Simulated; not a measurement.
# ZrTe2WSe2: the cost of one run

Program: an electronic-structure code. Level of theory: DFT PBE+D3(BJ), scalar-relativistic, plane waves, PAW. These are calculated values, not measurements.

### 1 The system as given

The structure is monoclinic, space group Cm (No. 8). The conventional cell has a = 6.213 Å, b = 3.587 Å, c = 24.534 Å, α = 90.00°, β = 90.00°, γ = 90.00°. Zr (site symmetry m) is surrounded by 6 Se at 2.67 Å. Se (site symmetry m) is surrounded by 3 Zr at 2.67 Å. W (site symmetry m) has 6 Te at 2.76 Å in its first shell of neighbours. Te (site symmetry m) has 3 W at 2.76 Å in its first shell of neighbours.

Structure file:

```
CELL_PARAMETERS angstrom
3.58707 0.00000 0.00000
-1.79354 3.10650 0.00000
0.00000 0.00000 24.53409
ATOMIC_POSITIONS crystal
Zr 0.00000 0.00000 0.25242
Se 0.33333 0.66667 0.32143
Se 0.33333 0.66667 0.18342
W 0.16667 0.33333 0.52784
Te 0.83333 0.66667 0.60219
Te 0.83333 0.66667 0.45349
```

### 2 What is varied

Atoms count from 1 in the order of the input.

The upper layer of a bilayer is slid along a line and lifted, both layers rigid.

First coordinate, slide of the upper layer along the first surface vector, from Te6 above Se2: 6 values from 0.00 to 2.99 Å, periodic. Second coordinate, distance between the facing planes of atoms: 6 values from 2.97 to 4.77 Å.

Nothing else is relaxed. Energies count from the two layers apart. Points are written as (first, second).

### 3 The run at (0.60 Å, 2.97 Å)

input.yaml reads:

```yaml
crystal:
  lattice:
    - [3.5870745031, 0.0, 0.0]
    - [-1.7935372516, 3.106497645, 0.0]
    - [0.0, 0.0, 24.534094646]
  atoms:
    - { symbol: Zr, position: [0.0, 0.0, 0.2524219787] }
    - { symbol: Se, position: [0.3333333333, 0.6666666667, 0.3214257361] }
    - { symbol: Se, position: [0.3333333333, 0.6666666667, 0.1834182213] }
    - { symbol: W, position: [0.8333333333, 1.3333333333, 0.5168314634] }
    - { symbol: Te, position: [0.5, 0.6666666667, 0.5911811646] }
    - { symbol: Te, position: [0.5, 0.6666666667, 0.4424817621] }
basis:
  ecutwfc: 420
kpoints:
  mp_grid: { grid: [9, 9, 1] }
hamiltonian:
  xc: pbe
  pseudopotentials: { kind: paw, paw: { folder: soft_1 } }
  dispersion: d3bj
scf:
  occupations: { method: gaussian, width: 0.05 }
output:
  forces: true
  eigenvalues: true
efield:
  axis: 3
  dipole_correction: true
  ramp_width: 0.04
```

Command:

```sh
$ dft run input.yaml --threads 2 --pin off --max-ram 6144MiB --backend cpu --events-out ev --progress --plain --runs-dir out
```

What time and memory should one allow on 2 threads of Arm Neoverse N1, shared host?

About 61 s, with a peak of 0.78 GiB.
